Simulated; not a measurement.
# Si3SnO8: the cell at several levels of theory, part 2 of 3

The system is Si3SnO8 built on the rutile host prototype, a generated structure that needn't be the ground state.

Plane waves. Earlier steps stand in the parts before.

**3. Relaxation with r2SCAN**

Start: the result of step 2.

input.yaml

```yaml
crystal:
  lattice:
    - [3.1453703998, -3.0478096749, 0.0]
    - [3.1453703998, 3.0478096749, 0.0]
    - [0.0, 0.0, 5.6967878383]
  atoms:
    - { symbol: Si, position: [0.5, 0.5, 0.0] }
    - { symbol: Si, position: [0.0, 0.0, 0.7614178336] }
    - { symbol: O, position: [0.1928668243, 0.1928668243, 0.0] }
    - { symbol: O, position: [0.8071331757, 0.8071331757, 0.0] }
    - { symbol: O, position: [0.7035100469, 0.2964899531, 0.7776694282] }
    - { symbol: O, position: [0.2964899531, 0.7035100469, 0.7776694282] }
    - { symbol: Sn, position: [0.5, 0.5, 0.5] }
    - { symbol: Si, position: [0.0, 0.0, 0.2385821664] }
    - { symbol: O, position: [0.1742629372, 0.1742629372, 0.5] }
    - { symbol: O, position: [0.8257370628, 0.8257370628, 0.5] }
    - { symbol: O, position: [0.7035100469, 0.2964899531, 0.2223305718] }
    - { symbol: O, position: [0.2964899531, 0.7035100469, 0.2223305718] }
kpoints:
  mp_grid: { grid: [6, 6, 4] }
hamiltonian:
  xc: r2scan
scf:
  occupations: { method: fermi_dirac, width: 0.02 }
relax:
  f_tol: 0.005
  cell: {}
```

Log:

```text
Engine: dft, x86_64-unknown-linux-gnu
Pseudopotentials: kind: paw
Pseudopotential: Si, paw, valence charge 4, recommended cutoff 500 eV (meta_gga), Si.paw
Pseudopotential: O, paw, valence charge 6, recommended cutoff 500 eV (meta_gga), O.paw
Pseudopotential: Sn, paw, valence charge 14, recommended cutoff 500 eV (meta_gga), Sn.paw
Functional definition: r2SCAN
  parameter k0 = 0.174
  parameter k1 = 0.065
  parameter a1 = 4.9479
  exchange = r2scan_x(k0 = k0, k1 = k1, a1 = a1)
  correlation = r2scan_c
Crystal: 12 atoms, lattice volume = 109.224 Å³
Basis set: ecut = 500 eV, 2741 PW (Γ), exchange–correlation on 128×128×180 points (64 copies of the dense FFT grid, shifted against one another)
Bands: 49, of which v1, the nominal top of the filled ones, is band 37 counted from 1 (36 counted from 0)
Symmetry: 8 space group operations
Space group: Cmmm (ITA 65), of the structure as read, at distance tolerance 4.8e-5 Å
k-points: 39 of 144
Non-local potential: Si, projectors of the file, l = 0: 2, l = 1: 2, l = 2: 2
Non-local potential: O, projectors of the file, l = 0: 2, l = 1: 2, l = 2: 1
Non-local potential: Sn, projectors of the file, l = 0: 2, l = 1: 2, l = 2: 2, l = 3: 2
PAW form: soft (Blöchl's): semilocal exchange-correlation on the pseudo side does not see the compensation charge
PAW frozen core: Si, regenerated for the run's functional (the file was generated under x = pbe(κ = 0.804, μ = 0.2195149727645171), c = pbe(β = 0.06672455060314922))
PAW frozen core: O, regenerated for the run's functional (the file was generated under x = pbe(κ = 0.804, μ = 0.2195149727645171), c = pbe(β = 0.06672455060314922))
PAW frozen core: Sn, regenerated for the run's functional (the file was generated under x = pbe(κ = 0.804, μ = 0.2195149727645171), c = pbe(β = 0.06672455060314922))
PAW one-centre angular grid: Si, 302 points (default); XC on 160 Gauss nodes
PAW one-centre angular grid: O, 302 points (default); XC on 160 Gauss nodes
PAW one-centre angular grid: Sn, 590 points (default); XC on 249 of its mesh's 2787 points in the sphere
Initial density: superposition of atomic densities (neutral atoms: chi_scale 0, normalization atom), corrected by the library's trained network
Initial wavefunctions: pseudopotential atomic-orbital guess
Functional: x = r2scan, c = r2scan; τ floored in thin density (d = 2e-4 eV/Å³)
SCF iter   1: F=—  HF=-12513.293246 eV  |F-HF|=—  |Δ(HF+E_count)|=         —  Δρ=1.10e-2  dr2=1.26e-1  dr2_τ=7.91e-1  ethr=1.77e-3  ⟨swp⟩=8.6  Hψ=9611  notcnv=0  defer=46
preconditioner: auto → Resta (q_TF=auto, 2.557 Å⁻¹)  ε∞=3.4  [insulator: Δε(μ)=3.901 eV  Ē_g=19.865 eV  σ=0.020 eV  W_gap=1.00  n_scr=28 (ndim 8)  ℏωp=30.6 eV  f_vac=0.000  D(μ)=0.00/eV (n_scr^D=0)  ε∞_Penn≈3.4]
SCF iter   2: F=—  HF=-12513.735931 eV  |F-HF|=—  |Δ(HF+E_count)|=   4.43e-1  Δρ=6.98e-3  dr2=3.86e-2  dr2_τ=2.00e-3  ethr=1.70e-4  ⟨swp⟩=3.2  Hψ=4084  notcnv=0  defer=194
SCF iter   3: F=—  HF=-12513.732345 eV  |F-HF|=—  |Δ(HF+E_count)|=   3.59e-3  Δρ=1.47e-3  dr2=1.63e-3  dr2_τ=3.55e-4  ethr=5.22e-5  ⟨swp⟩=3.0  Hψ=3075  notcnv=0  defer=38
automatic band count: iteration 3 solves 45 bands in place of 49: the levels show a gap, and the empty bands left out lie too high to hold charge; the band table lists the bands solved (type scf.n_extra_bands for more)
SCF iter   4: F=—  HF=-12513.732254 eV  |F-HF|=—  |Δ(HF+E_count)|=   9.04e-5  Δρ=7.57e-4  dr2=4.27e-4  dr2_τ=9.48e-5  ethr=2.21e-6  ⟨swp⟩=2.0  Hψ=3263  notcnv=0  defer=38
SCF iter   5: F=—  HF=-12513.731993 eV  |F-HF|=—  |Δ(HF+E_count)|=   2.61e-4  Δρ=1.50e-4  dr2=1.89e-5  dr2_τ=1.38e-6  ethr=5.77e-7  ⟨swp⟩=2.0  Hψ=2774  notcnv=0  defer=38
SCF iter   6: F=—  HF=-12513.732260 eV  |F-HF|=—  |Δ(HF+E_count)|=   2.67e-4  Δρ=5.31e-5  dr2=2.36e-6  dr2_τ=2.72e-7  ethr=2.56e-8  ⟨swp⟩=2.0  Hψ=2953  notcnv=0  defer=38
SCF iter   7: F=—  HF=-12513.732260 eV  |F-HF|=—  |Δ(HF+E_count)|=   3.33e-7  Δρ=1.49e-5  dr2=1.71e-7  dr2_τ=2.79e-8  ethr=3.19e-9  ⟨swp⟩=2.0  Hψ=2831  notcnv=0  defer=38
SCF iter   8: F=-12513.732260 eV  HF=-12513.732260 eV  |F-HF|=6.46e-9  |Δ(HF+E_count)|=   1.20e-8  Δρ=4.98e-6  dr2=1.95e-8  dr2_τ=3.26e-9  ethr=1.35e-10  ⟨swp⟩=4.9  Hψ=6237  notcnv=0
SCF 1 converged in 8 iterations: F = -12513.732260 eV  dr2 = 1.95e-8
relax step   1: F+E_penalty+E_count = -12513.73225962 eV  Δ(F+E_penalty+E_count) = +0.000e0 eV  max|allowed force component| = 1.144e-1 eV/Å  Δτ_max = 0.0000 Å  P = -8.951 GPa  Ω = 109.224 Å³  (8 SCF iters, dr2 threshold 1.00e-7 eV, accepted)
Crystal: 12 atoms, lattice volume = 107.086 Å³
Basis set: ecut = 500 eV, 2673 PW (Γ), exchange–correlation on 128×128×180 points (64 copies of the dense FFT grid, shifted against one another)
Initial density: handed on by an earlier stage of this run
Initial wavefunctions: those handed on with the density
iter 1 solved again at ethr=2.10e-5 eV; its pass at ethr=3.10e-3 eV (dr2=1.55e-2 eV) is discarded
SCF iter   1: F=—  HF=-12513.803096 eV  |F-HF|=—  |Δ(HF+E_count)|=         —  Δρ=4.17e-3  dr2=1.54e-2  dr2_τ=3.72e-2  ethr=2.10e-5  ⟨swp⟩=2.3  Hψ=9023  notcnv=0
automatic band count: iteration 1 solves 42 bands in place of 49: the levels show a gap, and the empty bands left out lie too high to hold charge; the band table lists the bands solved (type scf.n_extra_bands for more)
preconditioner: auto → Resta (q_TF=auto, 2.565 Å⁻¹)  ε∞=4.0  [insulator: Δε(μ)=4.194 eV  Ē_g=17.940 eV  σ=0.020 eV  W_gap=1.00  n_scr=28 (ndim 8)  ℏωp=30.9 eV  f_vac=0.000  D(μ)=0.00/eV (n_scr^D=0)  ε∞_Penn≈4.0]
SCF iter   2: F=—  HF=-12513.815851 eV  |F-HF|=—  |Δ(HF+E_count)|=   1.28e-2  Δρ=1.61e-3  dr2=2.43e-3  dr2_τ=2.11e-4  ethr=2.08e-5  ⟨swp⟩=2.9  Hψ=3062  notcnv=0
SCF iter   3: F=—  HF=-12513.815716 eV  |F-HF|=—  |Δ(HF+E_count)|=   1.35e-4  Δρ=5.33e-4  dr2=2.32e-4  dr2_τ=1.45e-5  ethr=3.28e-6  ⟨swp⟩=2.1  Hψ=2961  notcnv=0
SCF iter   4: F=—  HF=-12513.815801 eV  |F-HF|=—  |Δ(HF+E_count)|=   8.55e-5  Δρ=8.64e-5  dr2=9.04e-6  dr2_τ=6.73e-7  ethr=3.13e-7  ⟨swp⟩=2.3  Hψ=3068  notcnv=0
SCF iter   5: F=-12513.815801 eV  HF=-12513.815802 eV  |F-HF|=5.15e-7  |Δ(HF+E_count)|=   2.22e-7  Δρ=3.25e-5  dr2=8.23e-7  dr2_τ=9.59e-8  ethr=1.62e-9  ⟨swp⟩=5.0  Hψ=6966  notcnv=0
SCF 2 converged in 5 iterations: F = -12513.815801 eV  dr2 = 8.23e-7
relax step   2: F+E_penalty+E_count = -12513.81580110 eV  Δ(F+E_penalty+E_count) = -8.354e-2 eV  max|allowed force component| = 2.456e-1 eV/Å  Δτ_max = 0.0084 Å  P = -3.656 GPa  Ω = 107.086 Å³  energy of the carried Pulay correction = +1.278e-3 eV  (5 SCF iters, dr2 threshold 1.20e-6 eV, accepted)
Crystal: 12 atoms, lattice volume = 105.555 Å³
Basis set: ecut = 500 eV, 2665 PW (Γ), exchange–correlation on 128×128×180 points (64 copies of the dense FFT grid, shifted against one another)
iter 1 solved again at ethr=1.05e-5 eV; its pass at ethr=3.10e-3 eV (dr2=7.79e-3 eV) is discarded
SCF iter   1: F=—  HF=-12513.829723 eV  |F-HF|=—  |Δ(HF+E_count)|=         —  Δρ=3.10e-3  dr2=8.03e-3  dr2_τ=2.14e-2  ethr=1.05e-5  ⟨swp⟩=2.4  Hψ=9027  notcnv=0
automatic band count: iteration 1 solves 42 bands in place of 49: the levels show a gap, and the empty bands left out lie too high to hold charge; the band table lists the bands solved (type scf.n_extra_bands for more)
preconditioner: auto → Resta (q_TF=auto, 2.571 Å⁻¹)  ε∞=3.9  [insulator: Δε(μ)=4.376 eV  Ē_g=18.118 eV  σ=0.020 eV  W_gap=1.00  n_scr=28 (ndim 8)  ℏωp=31.1 eV  f_vac=0.000  D(μ)=0.00/eV (n_scr^D=0)  ε∞_Penn≈3.9]
SCF iter   2: F=—  HF=-12513.836771 eV  |F-HF|=—  |Δ(HF+E_count)|=   7.05e-3  Δρ=1.24e-3  dr2=1.36e-3  dr2_τ=1.22e-4  ethr=1.05e-5  ⟨swp⟩=2.0  Hψ=2998  notcnv=0
SCF iter   3: F=—  HF=-12513.836719 eV  |F-HF|=—  |Δ(HF+E_count)|=   5.26e-5  Δρ=4.00e-4  dr2=1.27e-4  dr2_τ=8.51e-6  ethr=1.84e-6  ⟨swp⟩=2.6  Hψ=2837  notcnv=0
SCF iter   4: F=—  HF=-12513.836810 eV  |F-HF|=—  |Δ(HF+E_count)|=   9.14e-5  Δρ=5.72e-5  dr2=3.99e-6  dr2_τ=3.56e-7  ethr=1.72e-7  ⟨swp⟩=2.4  Hψ=3050  notcnv=0
SCF iter   5: F=-12513.836810 eV  HF=-12513.836811 eV  |F-HF|=1.84e-7  |Δ(HF+E_count)|=   3.75e-7  Δρ=2.22e-5  dr2=3.61e-7  dr2_τ=4.73e-8  ethr=1.62e-9  ⟨swp⟩=5.0  Hψ=6747  notcnv=0
SCF 3 converged in 5 iterations: F = -12513.836810 eV  dr2 = 3.61e-7
relax step   3: F+E_penalty+E_count = -12513.83681032 eV  Δ(F+E_penalty+E_count) = -2.101e-2 eV  max|allowed force component| = 8.372e-2 eV/Å  Δτ_max = 0.0056 Å  P = +0.247 GPa  Ω = 105.555 Å³  energy of the carried Pulay correction = +2.209e-3 eV  (5 SCF iters, dr2 threshold 1.20e-6 eV, accepted)
[... 9 lines left out ...]
relax step   4: F+E_penalty+E_count = -12513.83748540 eV  Δ(F+E_penalty+E_count) = -6.751e-4 eV  max|allowed force component| = 3.307e-2 eV/Å  Δτ_max = 0.0017 Å  P = +0.089 GPa  Ω = 105.577 Å³  energy of the carried Pulay correction = +2.196e-3 eV  (4 SCF iters, dr2 threshold 6.13e-7 eV, accepted)
[... 9 lines left out ...]
relax step   5: F+E_penalty+E_count = -12513.83766955 eV  Δ(F+E_penalty+E_count) = -1.842e-4 eV  max|allowed force component| = 1.576e-2 eV/Å  Δτ_max = 0.0022 Å  P = -0.000 GPa  Ω = 105.569 Å³  energy of the carried Pulay correction = +2.201e-3 eV  (4 SCF iters, dr2 threshold 2.89e-7 eV, accepted)
[... 8 lines left out ...]
relax step   6: F+E_penalty+E_count = -12513.83767340 eV  Δ(F+E_penalty+E_count) = -3.845e-6 eV  max|allowed force component| = 1.977e-2 eV/Å  Δτ_max = 0.0006 Å  P = +0.004 GPa  Ω = 105.555 Å³  energy of the carried Pulay correction = +2.209e-3 eV  (4 SCF iters, dr2 threshold 4.10e-8 eV, rejected (line search))
[... 11 lines left out ...]
relax step   7: F+E_penalty+E_count = -12513.83770610 eV  Δ(F+E_penalty+E_count) = -3.655e-5 eV  max|allowed force component| = 7.586e-4 eV/Å  Δτ_max = 0.0003 Å  P = +0.000 GPa  Ω = 105.560 Å³  energy of the carried Pulay correction = +2.207e-3 eV  (6 SCF iters, accepted)
Initial wavefunctions: pseudopotential atomic-orbital guess (no wavefunctions were taken with the density)
iter 1 solved again at ethr=1.33e-7 eV; its pass at ethr=3.10e-3 eV (dr2=9.81e-5 eV) is discarded
SCF iter   1: F=—  HF=-12513.835179 eV  |F-HF|=—  |Δ(HF+E_count)|=         —  Δρ=1.22e-4  dr2=1.48e-6  dr2_τ=6.10e-6  ethr=1.33e-7  ⟨swp⟩=4.9  Hψ=17775  notcnv=0
preconditioner: auto → Resta (q_TF=auto, 2.571 Å⁻¹)  ε∞=3.4  [insulator: Δε(μ)=4.351 eV  Ē_g=20.243 eV  σ=0.020 eV  W_gap=1.00  n_scr=28 (ndim 8)  ℏωp=31.1 eV  f_vac=0.000  D(μ)=0.00/eV (n_scr^D=0)  ε∞_Penn≈3.4]
SCF iter   2: F=—  HF=-12513.835182 eV  |F-HF|=—  |Δ(HF+E_count)|=   2.56e-6  Δρ=6.32e-5  dr2=4.10e-7  dr2_τ=4.91e-7  ethr=2.00e-9  ⟨swp⟩=2.2  Hψ=3053  notcnv=0
SCF iter   3: F=—  HF=-12513.835183 eV  |F-HF|=—  |Δ(HF+E_count)|=   8.29e-7  Δρ=7.65e-6  dr2=2.74e-8  dr2_τ=8.65e-9  ethr=5.54e-10  ⟨swp⟩=2.2  Hψ=3206  notcnv=0
SCF iter   4: F=—  HF=-12513.835183 eV  |F-HF|=—  |Δ(HF+E_count)|=   3.49e-9  Δρ=1.02e-6  dr2=5.61e-10  dr2_τ=1.06e-10  ethr=3.71e-11  ⟨swp⟩=2.0  Hψ=2833  notcnv=0
SCF iter   5: F=-12513.835183 eV  HF=-12513.835183 eV  |F-HF|=7.28e-12  |Δ(HF+E_count)|=  4.22e-10  Δρ=2.28e-7  dr2=2.95e-11  dr2_τ=8.58e-12  ethr=1.00e-12  ⟨swp⟩=8.2  Hψ=8560  notcnv=0
SCF 8 converged in 5 iterations: F = -12513.835183 eV  dr2 = 2.95e-11
relax step   8: F+E_penalty+E_count = -12513.83518258 eV  Δ(F+E_penalty+E_count) = +2.524e-3 eV  max|allowed force component| = 7.370e-4 eV/Å  Δτ_max = 0.0000 Å  P = +0.029 GPa  Ω = 105.560 Å³  stress off target by 3.34e-2 GPa  SCF on the basis re-selected at this cell (its energy is not comparable with the rows above)  (5 SCF iters)
basis re-selected at this cell: Δ(F+E_penalty+E_count) = +2.524e-3 eV, ΔP = +0.029 GPa vs the last step (what re-selecting the basis moved, of the pressure what is left beyond the Pulay correction that the steps carried, after the strain that the cell walked since its last selection, with what the two solves' SCF thresholds leave and, on support functions, any second-order correction that the steps lacked; it is no measure of the basis error at this ecutwfc). This SCF's stress stands 3.34e-2 GPa from its target on what of the cell is left free (relax.cell.stress_tol is 5.00e-2 GPa) and its largest allowed force component is 7.37e-4 eV/Å (relax.f_tol is 5.00e-3 eV/Å): within both
SCF converged after 5 iterations
Free energy (F): -12513.835183 eV
Harris-Foulkes:  -12513.835183 eV  (|F-HF|=7.28e-12)
Internal energy: -12513.835183 eV  (E = F + TS)
E sigma→0 (E₀):  -12513.835183 eV
Fermi energy:    12.223715 eV
--- Per-component energies (eV) ---
  E_band       = -0.407072
  E_kinetic    = 1770.047141
  E_local      = -3302.631845  (includes V_loc(G=0)·N_el)
  E_nonlocal   = 412.117466
  E_hartree    = 1429.789992
  E_xc         = -1122.981421
  E_vxc        = -1110.692623  (∫ρ·V_xc dr)
  E_paw        = -7017.606732  (= ΣΔE_a)
  E_vpaw       = -696.350144  (= ΣTr[D̂ρ^β])
  E_aug_tail   = 0.008422  (compensation charges beyond the density's cutoff)
  E_vtau       = 67.514405  (kinetic-family band-sum trace: ∫τ·v_τ [+ j·A + Jᵃ·Aᵃ] dr)
  E_ewald      = -4682.828698
  E_core_change = 0.250494  (= ΣΔE_core)
  E_smearing   = -0.000000  (= −TS)
  E_closure    = 0.000000  (closes the sum)
  Σ components = -12513.835183   (vs F -12513.835183, Δ=0.00e0)
--- Forces (eV/Å), atoms counted from 1 ---
  atom   1  Si     0.00000000     0.00000000     0.00000000
  atom   2  Si     0.00000000     0.00000000     0.00073702
  atom   3  O      0.00060943     0.00000000     0.00000000
  atom   4  O     -0.00060943     0.00000000     0.00000000
  atom   5  O      0.00000000     0.00032105     0.00027617
  atom   6  O     -0.00000000    -0.00032105     0.00027617
  atom   7  Sn    -0.00000000     0.00000000     0.00000000
  atom   8  Si     0.00000000     0.00000000    -0.00073702
  atom   9  O      0.00036315     0.00000000     0.00000000
  atom  10  O     -0.00036315     0.00000000     0.00000000
  atom  11  O      0.00000000     0.00032105    -0.00027617
  atom  12  O      0.00000000    -0.00032105    -0.00027617
  max |Σ_I F_I| component: 4.34e-19 eV/Å
--- Stress (GPa, compression-positive) ---
        0.029005       0.000000       0.000000
        0.000000       0.025945       0.000000
        0.000000       0.000000       0.033357
  P = ⅓ Tr σ = 0.0294 GPa (0.294 kbar)
--- Band table (eV; the first three rows and the last of 39) ---
  k-point 0: bands = ["-12.7251", "-12.0910", "-12.0340", "-11.0037", "-10.9316", "-10.9189", "-10.3756", "-9.8744", "-9.7608", "-9.0513", "-8.4747", "-8.3393", "-8.0058", "-0.4143", "0.6409", "1.4575", "3.1885", "3.9734", "4.1091", "4.1373", "4.2989", "4.4221", "4.5140", "4.9483", "5.1169", "5.8755", "6.6331", "6.9504", "7.0791", "7.4834", "7.6195", "7.6433", "7.6465", "7.9366", "9.0950", "9.3095", "10.0482", "14.3992", "16.5579", "17.8839", "18.3848", "19.3524", "19.4240", "21.1223", "21.7168", "22.4144", "22.7511", "23.7037", "23.7410"]
  k-point 1: bands = ["-12.5343", "-12.1357", "-12.0283", "-11.1692", "-10.9330", "-10.9189", "-10.8942", "-9.6511", "-9.2397", "-8.9727", "-8.5658", "-8.3461", "-8.2327", "-0.5127", "0.3902", "2.4428", "3.4649", "3.5467", "4.2917", "4.4883", "4.5004", "4.6549", "4.6630", "4.7724", "5.1081", "5.5137", "6.1599", "6.2183", "6.5908", "6.9916", "7.1588", "7.8962", "8.0017", "8.2420", "9.0047", "9.3732", "9.8977", "15.1547", "17.0464", "18.7208", "18.7500", "19.0015", "20.3893", "20.4362", "21.3496", "22.0540", "23.1722", "23.5351", "23.6251"]
  k-point 2: bands = ["-12.1770", "-12.0851", "-12.0638", "-11.7863", "-10.9459", "-10.9344", "-10.9188", "-9.3302", "-8.9556", "-8.7783", "-8.7725", "-8.5596", "-8.3487", "-0.6272", "0.3917", "3.1872", "3.8710", "3.9150", "4.2559", "4.3956", "4.4318", "4.5366", "4.9077", "5.3999", "5.4082", "5.4934", "5.5957", "5.6942", "5.8131", "5.8770", "6.4062", "8.1322", "8.3610", "8.7981", "8.8457", "9.3685", "9.6463", "16.0632", "17.1662", "19.1335", "19.5917", "19.7381", "20.4470", "20.6461", "20.9801", "21.0339", "23.0214", "23.6131", "23.6727"]
  k-point 38: bands = ["-12.4262", "-12.2330", "-11.2615", "-11.0009", "-10.9438", "-10.8949", "-10.1214", "-9.9690", "-9.5191", "-9.3854", "-9.0311", "-9.0089", "-8.7283", "0.7318", "1.0400", "1.7403", "1.8951", "3.7596", "3.9214", "4.0921", "4.2606", "4.8474", "5.0191", "5.4797", "5.5058", "5.6326", "6.1960", "6.5915", "6.7599", "7.6721", "7.9058", "8.1416", "8.1465", "8.5152", "8.7224", "8.7476", "9.1044", "16.3012", "17.9978", "18.0325", "18.9367", "20.2496", "20.2705", "21.6695", "21.8993", "22.1580", "22.2343", "22.6683", "23.1309"]
--- Relaxed structure (7 steps of the walk, 6 accepted, 1 SCFs on fresh bases) ---
  F+E_penalty+E_count = -12513.83518258 eV   max|allowed force component| = 7.370e-4 eV/Å   (the final SCF, on the basis selected at the relaxed cell)
  cell:  # Å, volume = 105.5595 Å³
    - [3.104883362550998, -3.010172623068068, 0.0]
    - [3.104883362550998, 3.010172623068068, 0.0]
    - [0.0, 0.0, 5.647168409034348]
  atoms:
    - { symbol: Si, position: [0.5, 0.5, 1.0507148350668791e-20] }
    - { symbol: Si, position: [-3.222346778230803e-20, -3.8152327565419204e-20, 0.761280099647945] }
    - { symbol: O, position: [0.19423560632913509, 0.19423560632913509, 1.0507148350668791e-20] }
    - { symbol: O, position: [0.8057643936708649, 0.8057643936708649, 1.0507148350668791e-20] }
    - { symbol: O, position: [0.704258482531343, 0.29574151746865696, 0.7772706980905202] }
    - { symbol: O, position: [0.29574151746865696, 0.704258482531343, 0.7772706980905202] }
    - { symbol: Sn, position: [0.5, 0.5, 0.49999999999999994] }
    - { symbol: Si, position: [-3.222346778230803e-20, -3.8152327565419204e-20, 0.23871990035205498] }
    - { symbol: O, position: [0.17504825878623861, 0.17504825878623861, 0.49999999999999994] }
    - { symbol: O, position: [0.8249517412137615, 0.8249517412137615, 0.49999999999999994] }
    - { symbol: O, position: [0.704258482531343, 0.29574151746865696, 0.22272930190947987] }
    - { symbol: O, position: [0.29574151746865696, 0.704258482531343, 0.22272930190947987] }
```

Wall time 33 s (1 × NVIDIA H100 80GB HBM3 with 2 threads of AMD EPYC 7R13 (Zen 3), shared host); peak host memory 1.3 GiB.

The path of the relaxation:

```csv
step,energy change (meV/atom),largest force (eV/Å),pressure (GPa),volume (Å³/atom)
1,0.0,0.1144,-8.95,9.102
2,-7.0,0.2456,-3.66,8.924
3,-8.7,0.0837,0.25,8.796
4,-8.8,0.0331,0.09,8.798
5,-8.8,0.0158,0.00,8.797
6*,-8.8,0.0198,0.00,8.796
7,-8.8,0.0008,0.00,8.797
8,-8.6,0.0007,0.03,8.797
```

A star marks a trial step that the optimiser took back.

Step 8 solves the same cell on a plane-wave basis chosen anew, so the energy can jump there without a move.

The table lists every geometry solved, with passes on a fresh basis, whose energies don't compare exactly with the rows above.

|  | before | after | change |
| --- | --- | --- | --- |
| a (Å) | 6.096 | 6.020 | -1.23 % |
| b (Å) | 6.291 | 6.210 | -1.29 % |
| c (Å) | 5.697 | 5.647 | -0.87 % |
| volume (Å³/atom) | 9.102 | 8.797 | -3.36 % |
| shortest distance (Å) | 1.773 | 1.759 | -0.78 % |
| space group | Cmmm | Cmmm | same |

(Part 2 of 3 ends here.)
